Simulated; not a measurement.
# Os2C: one candidate structure, part 2 of 3

Where does Os2C go from the start given, 2H molybdenite type (P6_3/mmc, No. 194)?

DFT PBE, scalar-relativistic, plane waves, PAW.

## (4) The relaxation (candidate A)

File input.yaml:

```yaml
crystal:
  lattice:
    - [2.8273239648, 0.0, 0.0]
    - [-1.4136619824, 2.4485343783, 0.0]
    - [0.0, 0.0, 9.9710941123]
  atoms:
    - { symbol: Os, position: [0.3333333333, 0.6666666667, 0.6103840267] }
    - { symbol: Os, position: [0.6666666667, 0.3333333333, 0.1103840267] }
    - { symbol: Os, position: [0.3333333333, 0.6666666667, 0.8896159733] }
    - { symbol: Os, position: [0.6666666667, 0.3333333333, 0.3896159733] }
    - { symbol: C, position: [0.3333333333, 0.6666666667, 0.25] }
    - { symbol: C, position: [0.6666666667, 0.3333333333, 0.75] }
basis:
  ecutwfc: 420
kpoints:
  mp_grid: { grid: [18, 18, 4] }
hamiltonian:
  xc: pbe
scf:
  occupations: { method: gaussian, width: 0.1 }
output:
  forces: true
  stress: true
  eigenvalues: true
relax:
  adjacent_minimum: "off"
  f_tol: 0.01
  max_steps: 80
  cell: { stress_tol: 0.05 }
```

The run is started by

```console
> dft run input.yaml --threads 1 --pin off --max-ram 2560MiB --backend cpu --events-out ev --progress --plain --runs-dir out
```

The log of the run:

```text
Warning: RAYON_NUM_THREADS=1 ignored (pool sized by the plan → 1); use --threads N
Engine: dft, aarch64-unknown-linux-gnu
Pseudopotentials: kind: paw
Pseudopotential: Os, paw, valence charge 16, recommended cutoff 420 eV (normal), Os.paw
Pseudopotential: C, paw, valence charge 4, recommended cutoff 420 eV (normal), C.paw
Functional definition: PBE
  parameter kappa = 0.804
  parameter beta = 0.06672455060314922
  exchange = pbe_x(kappa = kappa, mu = beta*pi^2/3)
  correlation = pbe_c(beta = beta)
Crystal: 6 atoms, lattice volume = 69.028 Å³
Basis set: ecut = 420 eV, 1353 PW (Γ), exchange–correlation on 40×40×144 points (8 copies of the dense FFT grid, shifted against one another)
Bands: 44, of which v1, the nominal top of the filled ones, is band 36 counted from 1 (35 counted from 0)
Symmetry: 24 space group operations
Space group: P63/mmc (ITA 194), of the structure as read, at distance tolerance 4.1e-5 Å
k-points: 111 of 1296
Non-local potential: Os, projectors of the file, l = 0: 3, l = 1: 2, l = 2: 2, l = 3: 1
Non-local potential: C, projectors of the file, l = 0: 2, l = 1: 2, l = 2: 1
PAW form: soft (Blöchl's): semilocal exchange-correlation on the pseudo side does not see the compensation charge
PAW one-centre angular grid: Os, 590 points (default); XC on 64 Gauss nodes
PAW one-centre angular grid: C, 110 points (default); XC on 64 Gauss nodes
Initial density: superposition of atomic densities (neutral atoms: chi_scale 0, normalization atom), corrected by the library's trained network
Initial wavefunctions: pseudopotential atomic-orbital guess
Functional: x = pbe(κ = 0.804, μ = 0.2195149727645171), c = pbe(β = 0.06672455060314922)
SCF iter   1: F=—  HF=-46036.995694 eV  |F-HF|=—  |Δ(HF+E_count)|=         —  Δρ=1.05e-2  dr2=6.49e-2  ethr=1.77e-3  ⟨swp⟩=5.3  Hψ=16959  notcnv=0
preconditioner: auto → Kerker (q_TF=auto, 2.748 Å⁻¹)  [metal: Δε(μ)=0.008 eV  Ē_g=7.551 eV  σ=0.100 eV  W_gap=0.04  n_scr=26 (ndim 8)  ℏωp=28.3 eV  f_vac=0.000  D(μ)=5.14/eV (n_scr^D=64)]
SCF iter   2: F=—  HF=-46036.994821 eV  |F-HF|=—  |Δ(HF+E_count)|=   8.73e-4  Δρ=6.04e-3  dr2=2.33e-2  ethr=9.01e-5  ⟨swp⟩=1.5  Hψ=5843  notcnv=0
SCF iter   3: F=—  HF=-46036.993729 eV  |F-HF|=—  |Δ(HF+E_count)|=   1.09e-3  Δρ=7.57e-4  dr2=5.25e-4  ethr=3.24e-5  ⟨swp⟩=2.0  Hψ=6763  notcnv=0
SCF iter   4: F=—  HF=-46036.993632 eV  |F-HF|=—  |Δ(HF+E_count)|=   9.64e-5  Δρ=1.45e-4  dr2=7.75e-6  ethr=7.29e-7  ⟨swp⟩=2.0  Hψ=6935  notcnv=0
SCF iter   5: F=—  HF=-46036.993618 eV  |F-HF|=—  |Δ(HF+E_count)|=   1.37e-5  Δρ=3.54e-5  dr2=1.08e-6  ethr=1.08e-8  ⟨swp⟩=2.3  Hψ=6795  notcnv=0
SCF iter   6: F=-46036.993618 eV  HF=-46036.993618 eV  |F-HF|=5.67e-9  |Δ(HF+E_count)|=   1.32e-7  Δρ=7.92e-6  dr2=4.59e-8  ethr=1.39e-10  ⟨swp⟩=6.0  Hψ=19355  notcnv=0
SCF 1 converged in 6 iterations: F = -46036.993618 eV  dr2 = 4.59e-8
relax step   1: F+E_penalty+E_count = -46036.99361836 eV  Δ(F+E_penalty+E_count) = +0.000e0 eV  max|allowed force component| = 2.785e-1 eV/Å  Δτ_max = 0.0000 Å  P = -0.032 GPa  Ω = 69.028 Å³  (6 SCF iters, dr2 threshold 1.00e-7 eV, accepted)
Crystal: 6 atoms, lattice volume = 69.197 Å³
Basis set: ecut = 420 eV, 1343 PW (Γ), exchange–correlation on 40×40×144 points (8 copies of the dense FFT grid, shifted against one another)
Initial density: handed on by an earlier stage of this run
Initial wavefunctions: those handed on with the density
iter 1 solved again at ethr=1.25e-5 eV; its pass at ethr=3.10e-3 eV (dr2=9.02e-3 eV) is discarded
SCF iter   1: F=—  HF=-46037.015341 eV  |F-HF|=—  |Δ(HF+E_count)|=         —  Δρ=4.84e-3  dr2=9.96e-3  ethr=1.25e-5  ⟨swp⟩=1.9  Hψ=23231  notcnv=0
preconditioner: auto → Kerker (q_TF=auto, 2.746 Å⁻¹)  [metal: Δε(μ)=0.012 eV  Ē_g=7.548 eV  σ=0.100 eV  W_gap=0.07  n_scr=26 (ndim 8)  ℏωp=28.2 eV  f_vac=0.000  D(μ)=4.19/eV (n_scr^D=52)]
SCF iter   2: F=—  HF=-46037.014708 eV  |F-HF|=—  |Δ(HF+E_count)|=   6.34e-4  Δρ=2.95e-3  dr2=4.31e-3  ethr=1.25e-5  ⟨swp⟩=1.0  Hψ=4884  notcnv=0
SCF iter   3: F=—  HF=-46037.014016 eV  |F-HF|=—  |Δ(HF+E_count)|=   6.92e-4  Δρ=3.05e-4  dr2=4.99e-5  ethr=5.99e-6  ⟨swp⟩=2.0  Hψ=6487  notcnv=0
SCF iter   4: F=—  HF=-46037.013989 eV  |F-HF|=—  |Δ(HF+E_count)|=   2.69e-5  Δρ=4.90e-5  dr2=1.79e-6  ethr=6.92e-8  ⟨swp⟩=2.0  Hψ=6846  notcnv=0
iter 5 did not close the SCF: its close was put off for the readings that it lacked (scf_convergence_deferred on its scf_iter line)
SCF iter   5: F=-46037.013989 eV  HF=-46037.013989 eV  |F-HF|=9.53e-8  |Δ(HF+E_count)|=   2.15e-8  Δρ=1.27e-5  dr2=1.90e-7  ethr=2.48e-9  ⟨swp⟩=2.4  Hψ=6816  notcnv=0
SCF iter   6: F=-46037.013989 eV  HF=-46037.013989 eV  |F-HF|=1.46e-9  |Δ(HF+E_count)|=   1.68e-8  Δρ=2.89e-6  dr2=6.20e-9  ethr=2.64e-10  ⟨swp⟩=2.0  Hψ=16061  notcnv=0
the search or the solves at the SCF's close seem to have found levels that the self-consistency loop had missed (the run counts 1). By its estimate they hold under 1e-12 electrons; where the run keeps them, the occupations were computed again with them
SCF 2 converged in 6 iterations: F = -46037.013989 eV  dr2 = 6.20e-9
relax step   2: F+E_penalty+E_count = -46037.01398880 eV  Δ(F+E_penalty+E_count) = -2.037e-2 eV  max|allowed force component| = 4.976e-1 eV/Å  Δτ_max = 0.0209 Å  P = -1.206 GPa  Ω = 69.197 Å³  energy of the carried Pulay correction = -2.488e-4 eV  (6 SCF iters, dr2 threshold 6.00e-7 eV, accepted)
Crystal: 6 atoms, lattice volume = 68.833 Å³
Basis set: ecut = 420 eV, 1341 PW (Γ), exchange–correlation on 40×40×144 points (8 copies of the dense FFT grid, shifted against one another)
iter 1 solved again at ethr=4.23e-6 eV; its pass at ethr=3.10e-3 eV (dr2=3.05e-3 eV) is discarded
SCF iter   1: F=—  HF=-46037.035316 eV  |F-HF|=—  |Δ(HF+E_count)|=         —  Δρ=2.05e-3  dr2=3.29e-3  ethr=4.23e-6  ⟨swp⟩=2.0  Hψ=23088  notcnv=0
preconditioner: auto → Kerker (q_TF=auto, 2.749 Å⁻¹)  [metal: Δε(μ)=0.013 eV  Ē_g=7.566 eV  σ=0.100 eV  W_gap=0.07  n_scr=26 (ndim 8)  ℏωp=28.3 eV  f_vac=0.000  D(μ)=4.38/eV (n_scr^D=52)]
SCF iter   2: F=—  HF=-46037.035045 eV  |F-HF|=—  |Δ(HF+E_count)|=   2.71e-4  Δρ=1.22e-3  dr2=1.45e-3  ethr=4.23e-6  ⟨swp⟩=1.0  Hψ=4884  notcnv=0
SCF iter   3: F=—  HF=-46037.034783 eV  |F-HF|=—  |Δ(HF+E_count)|=   2.62e-4  Δρ=1.72e-4  dr2=2.03e-5  ethr=2.01e-6  ⟨swp⟩=2.0  Hψ=6686  notcnv=0
SCF iter   4: F=—  HF=-46037.034753 eV  |F-HF|=—  |Δ(HF+E_count)|=   3.00e-5  Δρ=2.99e-5  dr2=6.66e-7  ethr=2.82e-8  ⟨swp⟩=2.0  Hψ=6909  notcnv=0
iter 5 did not close the SCF: its close was put off for the readings that it lacked (scf_convergence_deferred on its scf_iter line)
SCF iter   5: F=-46037.034753 eV  HF=-46037.034753 eV  |F-HF|=1.19e-8  |Δ(HF+E_count)|=   2.86e-8  Δρ=8.93e-6  dr2=6.66e-8  ethr=9.25e-10  ⟨swp⟩=2.4  Hψ=6933  notcnv=0
SCF iter   6: F=-46037.034753 eV  HF=-46037.034753 eV  |F-HF|=1.89e-10  |Δ(HF+E_count)|=   4.40e-9  Δρ=1.59e-6  dr2=1.17e-9  ethr=9.25e-11  ⟨swp⟩=2.1  Hψ=13651  notcnv=0
SCF 3 converged in 6 iterations: F = -46037.034753 eV  dr2 = 1.17e-9
relax step   3: F+E_penalty+E_count = -46037.03475269 eV  Δ(F+E_penalty+E_count) = -2.076e-2 eV  max|allowed force component| = 4.551e-2 eV/Å  Δτ_max = 0.0133 Å  P = +0.257 GPa  Ω = 68.833 Å³  energy of the carried Pulay correction = +2.878e-4 eV  (6 SCF iters, dr2 threshold 6.00e-7 eV, accepted)
Crystal: 6 atoms, lattice volume = 68.871 Å³
iter 1 solved again at ethr=2.36e-7 eV; its pass at ethr=3.10e-3 eV (dr2=1.70e-4 eV) is discarded
SCF iter   1: F=—  HF=-46037.034897 eV  |F-HF|=—  |Δ(HF+E_count)|=         —  Δρ=3.62e-4  dr2=1.69e-4  ethr=2.36e-7  ⟨swp⟩=2.6  Hψ=19251  notcnv=0
preconditioner: auto → Kerker (q_TF=auto, 2.749 Å⁻¹)  [metal: Δε(μ)=0.017 eV  Ē_g=7.558 eV  σ=0.100 eV  W_gap=0.10  n_scr=26 (ndim 8)  ℏωp=28.3 eV  f_vac=0.000  D(μ)=4.32/eV (n_scr^D=52)]
SCF iter   2: F=—  HF=-46037.034850 eV  |F-HF|=—  |Δ(HF+E_count)|=   4.71e-5  Δρ=1.91e-4  dr2=5.35e-5  ethr=2.35e-7  ⟨swp⟩=1.3  Hψ=4944  notcnv=0
SCF iter   3: F=—  HF=-46037.034840 eV  |F-HF|=—  |Δ(HF+E_count)|=   9.90e-6  Δρ=2.82e-5  dr2=1.71e-6  ethr=7.44e-8  ⟨swp⟩=2.1  Hψ=6460  notcnv=0
iter 4 did not close the SCF: its close was put off for the readings that it lacked (scf_convergence_deferred on its scf_iter line)
SCF iter   4: F=-46037.034840 eV  HF=-46037.034840 eV  |F-HF|=2.85e-8  |Δ(HF+E_count)|=   4.31e-7  Δρ=9.10e-6  dr2=4.90e-8  ethr=2.38e-9  ⟨swp⟩=2.0  Hψ=6752  notcnv=0
iter 5 did not close the SCF: its close was put off for the readings that it lacked (scf_convergence_deferred on its scf_iter line)
SCF iter   5: F=-46037.034840 eV  HF=-46037.034840 eV  |F-HF|=2.04e-9  |Δ(HF+E_count)|=   9.02e-9  Δρ=1.49e-6  dr2=3.39e-9  ethr=6.80e-11  ⟨swp⟩=2.0  Hψ=6975  notcnv=0
SCF iter   6: F=-46037.034840 eV  HF=-46037.034840 eV  |F-HF|=3.64e-11  |Δ(HF+E_count)|=  3.20e-10  Δρ=2.77e-7  dr2=5.66e-11  ethr=4.70e-12  ⟨swp⟩=1.0  Hψ=11936  notcnv=0
SCF 4 converged in 6 iterations: F = -46037.034840 eV  dr2 = 5.66e-11
relax step   4: F+E_penalty+E_count = -46037.03483990 eV  Δ(F+E_penalty+E_count) = -8.720e-5 eV  max|allowed force component| = 7.788e-3 eV/Å  Δτ_max = 0.0011 Å  P = -0.069 GPa  Ω = 68.871 Å³  energy of the carried Pulay correction = +2.307e-4 eV  (6 SCF iters, dr2 threshold 5.50e-7 eV, accepted)
Crystal: 6 atoms, lattice volume = 68.862 Å³
iter 1 solved again at ethr=6.61e-9 eV; its pass at ethr=3.10e-3 eV (dr2=4.76e-6 eV) is discarded
SCF iter   1: F=—  HF=-46037.034890 eV  |F-HF|=—  |Δ(HF+E_count)|=         —  Δρ=6.20e-5  dr2=4.76e-6  ethr=6.61e-9  ⟨swp⟩=2.2  Hψ=19179  notcnv=0
preconditioner: auto → Kerker (q_TF=auto, 2.749 Å⁻¹)  [metal: Δε(μ)=0.019 eV  Ē_g=7.560 eV  σ=0.100 eV  W_gap=0.10  n_scr=26 (ndim 8)  ℏωp=28.3 eV  f_vac=0.000  D(μ)=4.33/eV (n_scr^D=52)]
SCF iter   2: F=—  HF=-46037.034861 eV  |F-HF|=—  |Δ(HF+E_count)|=   2.87e-5  Δρ=3.21e-5  dr2=1.43e-6  ethr=6.61e-9  ⟨swp⟩=1.3  Hψ=4950  notcnv=0
SCF iter   3: F=—  HF=-46037.034861 eV  |F-HF|=—  |Δ(HF+E_count)|=   2.70e-7  Δρ=4.79e-6  dr2=4.40e-8  ethr=1.99e-9  ⟨swp⟩=2.1  Hψ=6458  notcnv=0
iter 4 did not close the SCF: its close was put off for the readings that it lacked (scf_convergence_deferred on its scf_iter line)
SCF iter   4: F=-46037.034861 eV  HF=-46037.034861 eV  |F-HF|=1.20e-9  |Δ(HF+E_count)|=   1.05e-8  Δρ=1.63e-6  dr2=1.77e-9  ethr=6.11e-11  ⟨swp⟩=2.0  Hψ=6792  notcnv=0
iter 5 did not close the SCF: its close was put off for the readings that it lacked (scf_convergence_deferred on its scf_iter line)
SCF iter   5: F=-46037.034861 eV  HF=-46037.034861 eV  |F-HF|=3.64e-11  |Δ(HF+E_count)|=  3.27e-10  Δρ=2.21e-7  dr2=7.90e-11  ethr=2.46e-12  ⟨swp⟩=2.0  Hψ=6998  notcnv=0
SCF iter   6: F=-46037.034861 eV  HF=-46037.034861 eV  |F-HF|=1.46e-11  |Δ(HF+E_count)|=  1.46e-11  Δρ=4.43e-8  dr2=1.95e-12  ethr=1.00e-12  ⟨swp⟩=1.0  Hψ=10212  notcnv=0
SCF 5 converged in 6 iterations: F = -46037.034861 eV  dr2 = 1.95e-12
relax step   5: F+E_penalty+E_count = -46037.03486074 eV  Δ(F+E_penalty+E_count) = -2.084e-5 eV  max|allowed force component| = 9.487e-5 eV/Å  Δτ_max = 0.0002 Å  P = +0.004 GPa  Ω = 68.862 Å³  energy of the carried Pulay correction = +2.454e-4 eV  (6 SCF iters, dr2 threshold 3.34e-8 eV, accepted)
Initial wavefunctions: pseudopotential atomic-orbital guess (no wavefunctions were taken with the density)
iter 1 solved again at ethr=7.49e-8 eV; its pass at ethr=3.10e-3 eV (dr2=5.40e-5 eV) is discarded
SCF iter   1: F=—  HF=-46037.034951 eV  |F-HF|=—  |Δ(HF+E_count)|=         —  Δρ=1.80e-4  dr2=9.61e-7  ethr=7.49e-8  ⟨swp⟩=3.7  Hψ=28819  notcnv=0
SCF iter   2: F=—  HF=-46037.034950 eV  |F-HF|=—  |Δ(HF+E_count)|=   5.52e-7  Δρ=9.24e-5  dr2=2.54e-7  ethr=1.34e-9  ⟨swp⟩=2.0  Hψ=5921  notcnv=0
SCF iter   3: F=—  HF=-46037.034959 eV  |F-HF|=—  |Δ(HF+E_count)|=   8.62e-6  Δρ=2.65e-6  dr2=1.38e-9  ethr=3.52e-10  ⟨swp⟩=2.4  Hψ=6573  notcnv=0
iter 4 did not close the SCF: its close was put off for the readings that it lacked (scf_convergence_deferred on its scf_iter line)
SCF iter   4: F=-46037.034959 eV  HF=-46037.034959 eV  |F-HF|=2.91e-11  |Δ(HF+E_count)|=  7.28e-10  Δρ=2.56e-7  dr2=1.37e-11  ethr=1.92e-12  ⟨swp⟩=2.4  Hψ=8838  notcnv=0
iter 5 did not close the SCF: its close was put off for the readings that it lacked (scf_convergence_deferred on its scf_iter line)
SCF iter   5: F=-46037.034959 eV  HF=-46037.034959 eV  |F-HF|=2.91e-11  |Δ(HF+E_count)|=  6.55e-11  Δρ=4.98e-8  dr2=7.23e-13  ethr=1.00e-12  ⟨swp⟩=1.0  Hψ=4884  notcnv=0
iter 6 did not close the SCF: its close was put off for the readings that it lacked (scf_convergence_deferred on its scf_iter line)
SCF iter   6: F=-46037.034959 eV  HF=-46037.034959 eV  |F-HF|=1.46e-11  |Δ(HF+E_count)|=  2.91e-11  Δρ=6.22e-9  dr2=1.78e-14  ethr=1.00e-12  ⟨swp⟩=1.0  Hψ=4884  notcnv=0
iter 7 did not close the SCF: its close was put off for the readings that it lacked (scf_convergence_deferred on its scf_iter line)
SCF iter   7: F=-46037.034959 eV  HF=-46037.034959 eV  |F-HF|=2.18e-11  |Δ(HF+E_count)|=  2.18e-11  Δρ=1.12e-9  dr2=5.46e-16  ethr=1.00e-12  ⟨swp⟩=1.0  Hψ=4884  notcnv=0
SCF iter   8: F=-46037.034959 eV  HF=-46037.034959 eV  |F-HF|=0.00e0  |Δ(HF+E_count)|=  1.46e-11  Δρ=2.37e-10  dr2=5.02e-17  ethr=1.00e-12  ⟨swp⟩=1.0  Hψ=10212  notcnv=0
SCF 6 converged in 8 iterations: F = -46037.034959 eV  dr2 = 5.02e-17
relax step   6: F+E_penalty+E_count = -46037.03495862 eV  Δ(F+E_penalty+E_count) = -9.788e-5 eV  max|allowed force component| = 3.514e-5 eV/Å  Δτ_max = 0.0000 Å  P = +0.004 GPa  Ω = 68.862 Å³  stress off target by 4.11e-2 GPa  SCF on the basis re-selected at this cell (its energy is not comparable with the rows above)  (8 SCF iters)
basis re-selected at this cell: Δ(F+E_penalty+E_count) = -9.788e-5 eV, ΔP = +0.000 GPa vs the last step (what re-selecting the basis moved, of the pressure what is left beyond the Pulay correction that the steps carried, after the strain that the cell walked since its last selection, with what the two solves' SCF thresholds leave and, on support functions, any second-order correction that the steps lacked; it is no measure of the basis error at this ecutwfc). This SCF's stress stands 4.11e-2 GPa from its target on what of the cell is left free (relax.cell.stress_tol is 5.00e-2 GPa) and its largest allowed force component is 3.51e-5 eV/Å (relax.f_tol is 1.00e-2 eV/Å): within both
SCF converged after 8 iterations
Free energy (F): -46037.034959 eV
Harris-Foulkes:  -46037.034959 eV  (|F-HF|=0.00e0)
Internal energy: -46037.013309 eV  (E = F + TS)
E sigma→0 (E₀):  -46037.024134 eV
Entropy (-TS):   -0.021649 eV (-3.608 meV/atom)
Fermi energy:    23.833011 eV
--- Per-component energies (eV) ---
  E_band       = -313.377430
  E_kinetic    = 2427.534753
  E_local      = -3591.113144  (includes V_loc(G=0)·N_el)
  E_nonlocal   = 43.825172
  E_hartree    = 1456.425143
  E_xc         = -1163.188215
  E_vxc        = -1255.854343  (∫ρ·V_xc dr)
  E_paw        = -36245.043850  (= ΣΔE_a)
  E_vpaw       = -850.619923  (= ΣTr[D̂ρ^β])
  E_aug_tail   = -0.000230  (compensation charges beyond the density's cutoff)
  E_ewald      = -8965.452939
  E_smearing   = -0.021649  (= −TS)
  E_closure    = 0.000000  (closes the sum)
  Σ components = -46037.034959   (vs F -46037.034959, Δ=0.00e0)
--- Forces (eV/Å), atoms counted from 1 ---
  atom   1  Os     0.00000000     0.00000000     0.00003514
  atom   2  Os     0.00000000     0.00000000     0.00003514
  atom   3  Os    -0.00000000    -0.00000000    -0.00003514
  atom   4  Os    -0.00000000     0.00000000    -0.00003514
  atom   5  C      0.00000000    -0.00000000     0.00000000
  atom   6  C     -0.00000000     0.00000000    -0.00000000
  max |Σ_I F_I| component: 1.39e-17 eV/Å
--- Stress (GPa, compression-positive) ---
       -0.014983       0.000000      -0.000000
        0.000000      -0.014983       0.000000
       -0.000000       0.000000       0.041116
  P = ⅓ Tr σ = 0.0037 GPa (0.037 kbar)
--- Band table (eV; the first three rows and the last of 111) ---
  k-point 0: bands = ["-63.2258", "-63.2157", "-63.1909", "-63.1807", "-23.0369", "-22.8240", "-22.6375", "-22.4138", "-22.3826", "-22.3826", "-22.3642", "-22.3642", "-22.3239", "-22.3239", "-22.3053", "-22.3053", "8.5278", "9.0743", "13.2894", "14.4723", "16.8870", "17.1830", "18.8391", "18.8391", "19.3476", "19.3476", "19.4685", "20.2581", "20.3734", "20.3734", "20.7212", "20.7212", "21.0216", "21.0216", "22.6922", "22.6922", "22.8584", "22.9589", "22.9589", "23.8568", "24.4418", "24.4418", "27.2423", "27.2423"]
  k-point 1: bands = ["-63.2246", "-63.2177", "-63.1889", "-63.1819", "-23.0162", "-22.8771", "-22.5829", "-22.4361", "-22.3805", "-22.3805", "-22.3678", "-22.3678", "-22.3203", "-22.3203", "-22.3075", "-22.3075", "8.5973", "8.9813", "13.4626", "14.2929", "16.9350", "17.1504", "18.8930", "18.8930", "19.2398", "19.2398", "19.5688", "20.1312", "20.4440", "20.4440", "20.6774", "20.6774", "21.1887", "21.1887", "22.1933", "22.1933", "23.0170", "23.4373", "23.4373", "23.7197", "24.3097", "24.3097", "27.3486", "27.3486"]
  k-point 2: bands = ["-63.2215", "-63.2215", "-63.1851", "-63.1851", "-22.9580", "-22.9580", "-22.4981", "-22.4981", "-22.3748", "-22.3748", "-22.3748", "-22.3748", "-22.3132", "-22.3132", "-22.3132", "-22.3132", "8.7779", "8.7779", "13.8750", "13.8750", "17.0491", "17.0491", "19.0431", "19.0431", "19.0431", "19.0431", "19.8379", "19.8379", "20.5696", "20.5696", "20.5696", "20.5696", "21.6243", "21.6243", "21.6243", "21.6243", "23.3793", "23.3793", "23.9482", "23.9482", "23.9482", "23.9482", "27.6028", "27.6028"]
  k-point 110: bands = ["-63.1591", "-63.1591", "-63.1493", "-63.1493", "-22.8653", "-22.8653", "-22.8401", "-22.8401", "-22.8271", "-22.8271", "-22.7022", "-22.7022", "-22.6271", "-22.6271", "-22.4796", "-22.4796", "11.5564", "11.5564", "15.6612", "15.6612", "16.5473", "16.5473", "17.0434", "17.0434", "18.6961", "18.6961", "18.9296", "18.9296", "20.1766", "20.1766", "20.8705", "20.8705", "21.8981", "21.8981", "24.3853", "24.3853", "24.5059", "24.5059", "25.8988", "25.8988", "26.7983", "26.7983", "28.6129", "28.6129"]
--- Relaxed structure (5 steps of the walk, 5 accepted, 1 SCFs on fresh bases) ---
  F+E_penalty+E_count = -46037.03495862 eV   max|allowed force component| = 3.514e-5 eV/Å   (the final SCF, on the basis selected at the relaxed cell)
  cell:  # Å, volume = 68.8615 Å³
    - [2.7958635057759404, 0.0, 0.0]
    - [-1.3979317528879702, 2.421288821515785, 0.0]
    - [0.0, 0.0, 10.172183517313327]
  atoms:
    - { symbol: Os, position: [0.33333333333333337, 0.6666666666666667, 0.6110451807468394] }
    - { symbol: Os, position: [0.6666666666666666, 0.33333333333333337, 0.11104518074683938] }
    - { symbol: Os, position: [0.33333333333333337, 0.6666666666666667, 0.8889548192531607] }
    - { symbol: Os, position: [0.6666666666666666, 0.33333333333333337, 0.3889548192531606] }
    - { symbol: C, position: [0.33333333333333337, 0.6666666666666667, 0.25] }
    - { symbol: C, position: [0.6666666666666666, 0.33333333333333337, 0.75] }
```

Wall time 1.7 min (1 thread of Arm Neoverse V1, shared host); peak memory 0.51 GiB.

The steps of the relaxation:

```
step  energy from step 1 (eV/cell)  largest force component (eV/Å)  pressure (GPa)  volume (Å³)
   1                        0.0000                          0.2785           -0.03        69.03
   2                       -0.0204                          0.4976           -1.21        69.20
   3                       -0.0411                          0.0455            0.26        68.83
   4                       -0.0412                          0.0078           -0.07        68.87
   5                       -0.0412                          0.0001            0.00        68.86
   6                       -0.0413                          0.0000            0.00        68.86
```

Step 1 is the start. Step 6 repeats the geometry before it on a plane-wave basis chosen anew for that cell, so its energy need not be comparable with the rows above.

|  | before | after | change |
| --- | --- | --- | --- |
| a (Å) | 2.827 | 2.796 | -1.1 % |
| b (Å) | 2.827 | 2.796 | -1.1 % |
| c (Å) | 9.971 | 10.172 | +2.0 % |
| volume (Å³/atom) | 11.50 | 11.48 | -0.2 % |
| shortest distance (Å) | 2.145 | 2.146 | 0.0 % |
| space group (0.01 Å) | P6_3/mmc | P6_3/mmc | same |

Forces and stress were held to the start's 24 operations: a distortion of lower symmetry was not tested.

[end of part 2 of 3]
